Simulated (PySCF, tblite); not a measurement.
# GeH2O: diradical character, part 2 of 4

tblite 0.8.0 and PySCF 2.14.0. Atoms count from 0. The steps go on from the part before.

### 8 Diradical character: M06-2X/def2-TZVP, geometry of multiplicity 3

Job settings and geometry (Å):

```
{"job": {"kind": "bs", "xc": "M06-2X", "basis": "def2-TZVP", "rks": true, "grid": 2}, "charge": 0, "high_spin_multiplicity": 3}
Ge     0.664577     0.573001    -0.253107
O     -0.961553     0.146430     0.369016
H      1.806738    -0.419313     0.149312
H     -1.489394    -0.290573    -0.310929
```

Level: M06-2X/def2-TZVP high-spin, broken-symmetry and restricted single points, gas phase.

The log of the run:

```text
high-spin state, multiplicity 3
final grid: 34992 points
cycle   1  E = -2153.3646283917  dE = -1.180e-02  |g| = 6.223e-02  |ddm| = 1.985e-01
cycle   2  E = -2153.3652815476  dE = -6.532e-04  |g| = 5.722e-02  |ddm| = 8.868e-02
cycle   3  E = -2153.3661282121  dE = -8.467e-04  |g| = 1.340e-02  |ddm| = 3.051e-02
cycle   4  E = -2153.3661895613  dE = -6.135e-05  |g| = 4.754e-03  |ddm| = 8.642e-03
cycle   5  E = -2153.3661991334  dE = -9.572e-06  |g| = 1.465e-03  |ddm| = 4.449e-03
cycle   6  E = -2153.3662010409  dE = -1.907e-06  |g| = 3.643e-04  |ddm| = 2.458e-03
cycle   7  E = -2153.3662013861  dE = -3.452e-07  |g| = 1.439e-04  |ddm| = 1.081e-03
cycle   8  E = -2153.3662014399  dE = -5.385e-08  |g| = 4.401e-05  |ddm| = 4.773e-04
cycle   9  E = -2153.3662014449  dE = -4.957e-09  |g| = 9.099e-06  |ddm| = 1.607e-04
converged SCF energy = -2153.3662014449

broken-symmetry state, M_S = 0, start: spins of the second site flipped
final grid: 34992 points
cycle   1  E = -2153.3867524510  dE = -3.472e-02  |g| = 5.333e-02  |ddm| = 3.998e-01
cycle   2  E = -2153.3955027355  dE = -8.750e-03  |g| = 3.223e-02  |ddm| = 1.796e-01
cycle   3  E = -2153.3982429521  dE = -2.740e-03  |g| = 2.948e-02  |ddm| = 9.459e-02
cycle   4  E = -2153.4006229966  dE = -2.380e-03  |g| = 1.264e-02  |ddm| = 1.078e-01
cycle   5  E = -2153.4020154869  dE = -1.392e-03  |g| = 7.774e-03  |ddm| = 1.069e-01
cycle   6  E = -2153.4027352942  dE = -7.198e-04  |g| = 4.701e-03  |ddm| = 9.258e-02
cycle   7  E = -2153.4030773343  dE = -3.420e-04  |g| = 3.041e-03  |ddm| = 7.708e-02
cycle   8  E = -2153.4032055804  dE = -1.282e-04  |g| = 1.950e-03  |ddm| = 4.641e-02
cycle   9  E = -2153.4032976344  dE = -9.205e-05  |g| = 1.359e-03  |ddm| = 5.232e-02
cycle  10  E = -2153.4033412253  dE = -4.359e-05  |g| = 8.858e-04  |ddm| = 3.958e-02
cycle  11  E = -2153.4033761059  dE = -3.488e-05  |g| = 8.233e-04  |ddm| = 5.556e-02
cycle  12  E = -2153.4033711441  dE =  4.962e-06  |g| = 9.236e-04  |ddm| = 1.065e-02
cycle  13  E = -2153.4033803567  dE = -9.213e-06  |g| = 6.426e-04  |ddm| = 2.102e-02
cycle  14  E = -2153.4033877185  dE = -7.362e-06  |g| = 2.166e-04  |ddm| = 2.482e-02
cycle  15  E = -2153.4033904664  dE = -2.748e-06  |g| = 3.850e-04  |ddm| = 1.482e-02
cycle  16  E = -2153.4033922831  dE = -1.817e-06  |g| = 2.812e-04  |ddm| = 1.441e-02
cycle  17  E = -2153.4033931707  dE = -8.876e-07  |g| = 6.002e-05  |ddm| = 1.323e-02
cycle  18  E = -2153.4033932546  dE = -8.389e-08  |g| = 8.164e-05  |ddm| = 2.810e-03
cycle  19  E = -2153.4033933305  dE = -7.590e-08  |g| = 2.408e-05  |ddm| = 6.489e-03
cycle  20  E = -2153.4033933305  dE = -1.501e-11  |g| = 1.809e-05  |ddm| = 1.188e-03
converged SCF energy = -2153.4033933305

<S^2> high spin = 2.0048, broken symmetry = 0.0000
E(HS) - E(BS) = 8162.68 cm-1
J_noodleman = -8162.68 cm-1
J_unprojected = -4081.34 cm-1
J_yamaguchi = -4071.67 cm-1

restricted closed-shell singlet
final grid: 34992 points
cycle   1  E = -2153.4020423046  dE = -6.435e-03  |g| = 8.724e-02  |ddm| = 3.091e-01
cycle   2  E = -2153.4014440342  dE =  5.983e-04  |g| = 1.084e-01  |ddm| = 9.550e-02
cycle   3  E = -2153.4033755194  dE = -1.931e-03  |g| = 8.758e-03  |ddm| = 5.129e-02
cycle   4  E = -2153.4033921938  dE = -1.667e-05  |g| = 1.575e-03  |ddm| = 7.357e-03
cycle   5  E = -2153.4033931158  dE = -9.220e-07  |g| = 7.469e-04  |ddm| = 2.245e-03
cycle   6  E = -2153.4033932992  dE = -1.834e-07  |g| = 1.995e-04  |ddm| = 1.073e-03
cycle   7  E = -2153.4033933253  dE = -2.605e-08  |g| = 5.144e-05  |ddm| = 3.747e-04
cycle   8  E = -2153.4033933307  dE = -5.376e-09  |g| = 2.203e-05  |ddm| = 2.221e-04
converged SCF energy = -2153.4033933307
```

It took 19 s on 1 thread of Arm Neoverse N1, shared host; peak memory 0.35 GiB.

The broken-symmetry state collapsed to a closed shell, so its J has no meaning.

In short:

| quantity | value |
| --- | --- |
| closed shell less high spin | -23.3 kcal/mol |

### 9 Diradical character: wB97X/def2-TZVP, geometry of multiplicity 3

Job settings and geometry (Å):

```
{"job": {"kind": "bs", "xc": "wB97X", "basis": "def2-TZVP", "rks": true, "grid": 1}, "charge": 0, "high_spin_multiplicity": 3}
Ge     0.664577     0.573001    -0.253107
O     -0.961553     0.146430     0.369016
H      1.806738    -0.419313     0.149312
H     -1.489394    -0.290573    -0.310929
```

Method: wB97X/def2-TZVP high-spin, broken-symmetry and restricted single points, gas phase.

The log of the run:

```text
high-spin state, multiplicity 3
final grid: 17544 points
cycle   1  E = -2153.3975952022  dE = -2.283e-02  |g| = 1.286e-01  |ddm| = 1.967e-01
cycle   2  E = -2153.3991844439  dE = -1.589e-03  |g| = 1.142e-01  |ddm| = 1.018e-01
cycle   3  E = -2153.4009524094  dE = -1.768e-03  |g| = 1.130e-02  |ddm| = 4.236e-02
cycle   4  E = -2153.4012202493  dE = -2.678e-04  |g| = 4.633e-03  |ddm| = 2.822e-02
cycle   5  E = -2153.4012837633  dE = -6.351e-05  |g| = 1.740e-03  |ddm| = 1.575e-02
cycle   6  E = -2153.4012941167  dE = -1.035e-05  |g| = 1.108e-03  |ddm| = 6.156e-03
cycle   7  E = -2153.4012957806  dE = -1.664e-06  |g| = 5.271e-04  |ddm| = 2.165e-03
cycle   8  E = -2153.4012962419  dE = -4.613e-07  |g| = 1.323e-04  |ddm| = 1.232e-03
cycle   9  E = -2153.4012962945  dE = -5.270e-08  |g| = 3.979e-05  |ddm| = 4.136e-04
cycle  10  E = -2153.4012963002  dE = -5.687e-09  |g| = 1.470e-05  |ddm| = 1.372e-04
converged SCF energy = -2153.4012963002

broken-symmetry state, M_S = 0, start: spins of the second site flipped
final grid: 17544 points
cycle   1  E = -2153.4207849184  dE = -2.863e-02  |g| = 5.575e-02  |ddm| = 2.815e-01
cycle   2  E = -2153.4335447541  dE = -1.276e-02  |g| = 4.034e-02  |ddm| = 1.784e-01
cycle   3  E = -2153.4395281620  dE = -5.983e-03  |g| = 3.605e-02  |ddm| = 1.152e-01
cycle   4  E = -2153.4474904787  dE = -7.962e-03  |g| = 1.758e-02  |ddm| = 2.243e-01
cycle   5  E = -2153.4498820083  dE = -2.392e-03  |g| = 1.122e-02  |ddm| = 1.145e-01
cycle   6  E = -2153.4518285629  dE = -1.947e-03  |g| = 8.794e-03  |ddm| = 1.658e-01
cycle   7  E = -2153.4521578479  dE = -3.293e-04  |g| = 5.624e-03  |ddm| = 4.651e-02
cycle   8  E = -2153.4524904594  dE = -3.326e-04  |g| = 3.078e-03  |ddm| = 7.441e-02
cycle   9  E = -2153.4525887796  dE = -9.832e-05  |g| = 1.658e-03  |ddm| = 4.721e-02
cycle  10  E = -2153.4526078952  dE = -1.912e-05  |g| = 4.870e-04  |ddm| = 2.202e-02
cycle  11  E = -2153.4526101590  dE = -2.264e-06  |g| = 1.251e-04  |ddm| = 8.311e-03
cycle  12  E = -2153.4526103251  dE = -1.661e-07  |g| = 5.098e-05  |ddm| = 2.347e-03
cycle  13  E = -2153.4526103384  dE = -1.326e-08  |g| = 2.091e-05  |ddm| = 5.966e-04
cycle  14  E = -2153.4526103398  dE = -1.467e-09  |g| = 1.139e-05  |ddm| = 7.577e-05
converged SCF energy = -2153.4526103398

<S^2> high spin = 2.0055, broken symmetry = 0.0000
E(HS) - E(BS) = 11262.13 cm-1
J_noodleman = -11262.13 cm-1
J_unprojected = -5631.06 cm-1
J_yamaguchi = -5615.64 cm-1

restricted closed-shell singlet
final grid: 17544 points
cycle   1  E = -2153.4506497017  dE = -4.733e-03  |g| = 1.084e-01  |ddm| = 2.229e-01
cycle   2  E = -2153.4498347964  dE =  8.149e-04  |g| = 1.322e-01  |ddm| = 1.038e-01
cycle   3  E = -2153.4525971907  dE = -2.762e-03  |g| = 5.034e-03  |ddm| = 5.631e-02
cycle   4  E = -2153.4526077749  dE = -1.058e-05  |g| = 2.207e-03  |ddm| = 8.052e-03
cycle   5  E = -2153.4526098634  dE = -2.089e-06  |g| = 9.947e-04  |ddm| = 3.724e-03
cycle   6  E = -2153.4526102335  dE = -3.701e-07  |g| = 2.436e-04  |ddm| = 1.339e-03
cycle   7  E = -2153.4526103183  dE = -8.478e-08  |g| = 8.242e-05  |ddm| = 6.735e-04
cycle   8  E = -2153.4526103357  dE = -1.746e-08  |g| = 3.618e-05  |ddm| = 3.577e-04
cycle   9  E = -2153.4526103395  dE = -3.793e-09  |g| = 1.496e-05  |ddm| = 1.849e-04
converged SCF energy = -2153.4526103395
```

Run time: 7.5 s. Hardware: 1 thread of Arm Neoverse N1, shared host; peak memory 0.35 GiB.

The broken-symmetry state collapsed to a closed shell, so its J has no meaning.

From this job:

```
                   quantity           value
closed shell less high spin  -32.2 kcal/mol
```

### 10 Diradical character: wB97X/def2-SVPD, geometry of multiplicity 3

Job settings and geometry (Å):

```
{"job": {"kind": "bs", "xc": "wB97X", "basis": "def2-SVPD", "rks": true, "grid": 1, "x2c": false}, "charge": 0, "high_spin_multiplicity": 3}
Ge     0.664577     0.573001    -0.253107
O     -0.961553     0.146430     0.369016
H      1.806738    -0.419313     0.149312
H     -1.489394    -0.290573    -0.310929
```

Level: wB97X/def2-SVPD high-spin, broken-symmetry and restricted single points, gas phase.

The log of the run:

```text
high-spin state, multiplicity 3
final grid: 17544 points
cycle   1  E = -2152.9520628478  dE = -6.214e-01  |g| = 5.067e-01  |ddm| = 1.575e+00
cycle   2  E = -2152.8734729166  dE =  7.859e-02  |g| = 7.022e-01  |ddm| = 8.864e-01
cycle   3  E = -2153.0524108901  dE = -1.789e-01  |g| = 4.907e-02  |ddm| = 4.984e-01
cycle   4  E = -2153.0535441516  dE = -1.133e-03  |g| = 2.503e-02  |ddm| = 9.001e-02
cycle   5  E = -2153.0538270088  dE = -2.829e-04  |g| = 5.231e-03  |ddm| = 4.068e-02
cycle   6  E = -2153.0538750875  dE = -4.808e-05  |g| = 1.745e-03  |ddm| = 2.297e-02
cycle   7  E = -2153.0538846955  dE = -9.608e-06  |g| = 6.856e-04  |ddm| = 9.820e-03
cycle   8  E = -2153.0538865571  dE = -1.862e-06  |g| = 2.307e-04  |ddm| = 4.145e-03
cycle   9  E = -2153.0538867559  dE = -1.987e-07  |g| = 6.637e-05  |ddm| = 1.368e-03
cycle  10  E = -2153.0538867721  dE = -1.625e-08  |g| = 2.494e-05  |ddm| = 3.477e-04
cycle  11  E = -2153.0538867746  dE = -2.481e-09  |g| = 1.203e-05  |ddm| = 1.166e-04
converged SCF energy = -2153.0538867746

broken-symmetry state, M_S = 0, start: spins of the second site flipped
final grid: 17544 points
cycle   1  E = -2153.0731387287  dE = -2.844e-02  |g| = 5.356e-02  |ddm| = 3.093e-01
cycle   2  E = -2153.0858521883  dE = -1.271e-02  |g| = 3.858e-02  |ddm| = 1.998e-01
cycle   3  E = -2153.0921881568  dE = -6.336e-03  |g| = 3.513e-02  |ddm| = 1.399e-01
cycle   4  E = -2153.1001302718  dE = -7.942e-03  |g| = 1.698e-02  |ddm| = 2.668e-01
cycle   5  E = -2153.1019819428  dE = -1.852e-03  |g| = 1.129e-02  |ddm| = 1.052e-01
cycle   6  E = -2153.1038631954  dE = -1.881e-03  |g| = 8.209e-03  |ddm| = 1.765e-01
cycle   7  E = -2153.1043161950  dE = -4.530e-04  |g| = 5.093e-03  |ddm| = 7.352e-02
cycle   8  E = -2153.1046157751  dE = -2.996e-04  |g| = 2.347e-03  |ddm| = 8.282e-02
cycle   9  E = -2153.1046856830  dE = -6.991e-05  |g| = 1.290e-03  |ddm| = 4.269e-02
cycle  10  E = -2153.1047009932  dE = -1.531e-05  |g| = 3.660e-04  |ddm| = 2.265e-02
cycle  11  E = -2153.1047025258  dE = -1.533e-06  |g| = 8.155e-05  |ddm| = 7.958e-03
cycle  12  E = -2153.1047026020  dE = -7.618e-08  |g| = 2.352e-05  |ddm| = 1.887e-03
cycle  13  E = -2153.1047026050  dE = -3.026e-09  |g| = 1.227e-05  |ddm| = 3.043e-04
converged SCF energy = -2153.1047026050

<S^2> high spin = 2.0051, broken symmetry = 0.0000
E(HS) - E(BS) = 11152.79 cm-1
J_noodleman = -11152.79 cm-1
J_unprojected = -5576.39 cm-1
J_yamaguchi = -5562.31 cm-1

restricted closed-shell singlet
final grid: 17544 points
cycle   1  E = -2153.1029722699  dE = -4.542e-03  |g| = 9.504e-02  |ddm| = 3.434e-01
cycle   2  E = -2153.1022951817  dE =  6.771e-04  |g| = 1.150e-01  |ddm| = 1.687e-01
cycle   3  E = -2153.1046870199  dE = -2.392e-03  |g| = 4.617e-03  |ddm| = 7.573e-02
cycle   4  E = -2153.1046999396  dE = -1.292e-05  |g| = 1.914e-03  |ddm| = 3.265e-02
cycle   5  E = -2153.1047021557  dE = -2.216e-06  |g| = 7.488e-04  |ddm| = 1.469e-02
cycle   6  E = -2153.1047024731  dE = -3.174e-07  |g| = 2.350e-04  |ddm| = 3.458e-03
cycle   7  E = -2153.1047025755  dE = -1.025e-07  |g| = 8.712e-05  |ddm| = 1.426e-03
cycle   8  E = -2153.1047025997  dE = -2.418e-08  |g| = 3.900e-05  |ddm| = 5.471e-04
cycle   9  E = -2153.1047026048  dE = -5.115e-09  |g| = 1.402e-05  |ddm| = 3.039e-04
converged SCF energy = -2153.1047026048
```

Wall time 6.1 s (1 thread of Arm Neoverse N1, shared host); peak memory 0.35 GiB.

The broken-symmetry state collapsed to a closed shell, so its J has no meaning.

In short:

```csv
quantity,value
closed shell less high spin,-31.9 kcal/mol
```

### 11 Diradical character: TPSS/def2-TZVP in dimethylsulfoxide, geometry of multiplicity 3

Job settings and geometry (Å):

```
{"job": {"kind": "bs", "xc": "TPSS", "basis": "def2-TZVP", "rks": true, "grid": 2, "solvent": "dimethylsulfoxide"}, "charge": 0, "high_spin_multiplicity": 3}
Ge     0.664577     0.573001    -0.253107
O     -0.961553     0.146430     0.369016
H      1.806738    -0.419313     0.149312
H     -1.489394    -0.290573    -0.310929
```

With the program's defaults for keys left out, this is: TPSS/def2-TZVP high-spin, broken-symmetry and restricted single points, IEF-PCM dimethylsulfoxide.

The log of the run:

```text
high-spin state, multiplicity 3
coarse grid: 17544 points
cycle   1  E = -2153.1961841109  dE = -3.899e-01  |g| = 8.392e-01  |ddm| = 1.296e+00
cycle   2  E = -2151.5136731937  dE =  1.683e+00  |g| = 2.024e+00  |ddm| = 1.579e+00
cycle   3  E = -2153.3115527611  dE = -1.798e+00  |g| = 4.094e-01  |ddm| = 1.483e+00
cycle   4  E = -2153.3745768473  dE = -6.302e-02  |g| = 9.012e-02  |ddm| = 2.459e-01
cycle   5  E = -2153.3760575724  dE = -1.481e-03  |g| = 2.856e-02  |ddm| = 1.037e-01
cycle   6  E = -2153.3764831587  dE = -4.256e-04  |g| = 5.200e-03  |ddm| = 3.501e-02
cycle   7  E = -2153.3764946717  dE = -1.151e-05  |g| = 1.197e-03  |ddm| = 6.528e-03
cycle   8  E = -2153.3764955913  dE = -9.196e-07  |g| = 3.521e-04  |ddm| = 1.718e-03
final grid: 34992 points
cycle   9  E = -2153.3764830937  dE =  2.266e-08  |g| = 6.459e-04  |ddm| = 9.432e-04
cycle  10  E = -2153.3764822372  dE =  8.565e-07  |g| = 1.648e-03  |ddm| = 1.282e-03
cycle  11  E = -2153.3764832554  dE = -1.018e-06  |g| = 7.874e-05  |ddm| = 9.062e-04
cycle  12  E = -2153.3764832591  dE = -3.703e-09  |g| = 1.566e-05  |ddm| = 9.410e-05
converged SCF energy = -2153.3764832591

broken-symmetry state, M_S = 0, start: spins of the second site flipped
final grid: 34992 points
cycle   1  E = -2153.4110334640  dE = -4.987e-02  |g| = 8.572e-02  |ddm| = 8.380e-01
cycle   2  E = -2153.4095039122  dE =  1.530e-03  |g| = 1.328e-01  |ddm| = 1.713e-01
cycle   3  E = -2153.4156914731  dE = -6.188e-03  |g| = 3.860e-02  |ddm| = 9.572e-02
cycle   4  E = -2153.4166945451  dE = -1.003e-03  |g| = 8.628e-03  |ddm| = 6.149e-02
cycle   5  E = -2153.4170990296  dE = -4.045e-04  |g| = 5.767e-03  |ddm| = 6.423e-02
cycle   6  E = -2153.4173411777  dE = -2.421e-04  |g| = 3.894e-03  |ddm| = 6.015e-02
cycle   7  E = -2153.4174694287  dE = -1.283e-04  |g| = 1.790e-03  |ddm| = 5.862e-02
cycle   8  E = -2153.4175009475  dE = -3.152e-05  |g| = 7.007e-04  |ddm| = 3.798e-02
cycle   9  E = -2153.4175027901  dE = -1.843e-06  |g| = 1.532e-04  |ddm| = 1.123e-02
cycle  10  E = -2153.4175027983  dE = -8.122e-09  |g| = 8.197e-05  |ddm| = 4.817e-04
converged SCF energy = -2153.4175027983

<S^2> high spin = 2.0036, broken symmetry = 0.0000
E(HS) - E(BS) = 9002.75 cm-1
J_noodleman = -9002.75 cm-1
J_unprojected = -4501.37 cm-1
J_yamaguchi = -4493.20 cm-1

restricted closed-shell singlet
final grid: 34992 points
cycle   1  E = -2153.4079853767  dE =  3.350e-03  |g| = 2.283e-01  |ddm| = 3.214e-01
cycle   2  E = -2153.3718533159  dE =  3.613e-02  |g| = 5.103e-01  |ddm| = 3.712e-01
cycle   3  E = -2153.4174611390  dE = -4.561e-02  |g| = 1.393e-02  |ddm| = 2.551e-01
cycle   4  E = -2153.4175009260  dE = -3.979e-05  |g| = 3.698e-03  |ddm| = 1.364e-02
cycle   5  E = -2153.4175027382  dE = -1.812e-06  |g| = 8.711e-04  |ddm| = 2.830e-03
cycle   6  E = -2153.4175027917  dE = -5.354e-08  |g| = 3.316e-04  |ddm| = 6.072e-04
cycle   7  E = -2153.4175028074  dE = -1.568e-08  |g| = 5.588e-05  |ddm| = 2.807e-04
cycle   8  E = -2153.4175028080  dE = -6.366e-10  |g| = 5.646e-06  |ddm| = 4.617e-05
converged SCF energy = -2153.4175028080
```

Wall time 14 s (1 thread of Arm Neoverse N1, shared host); peak memory 0.36 GiB.

The broken-symmetry state collapsed to a closed shell, so its J has no meaning.

Key values:

| quantity | value |
| --- | --- |
| closed shell less high spin | -25.7 kcal/mol |

(Part 2 of 4 ends here.)
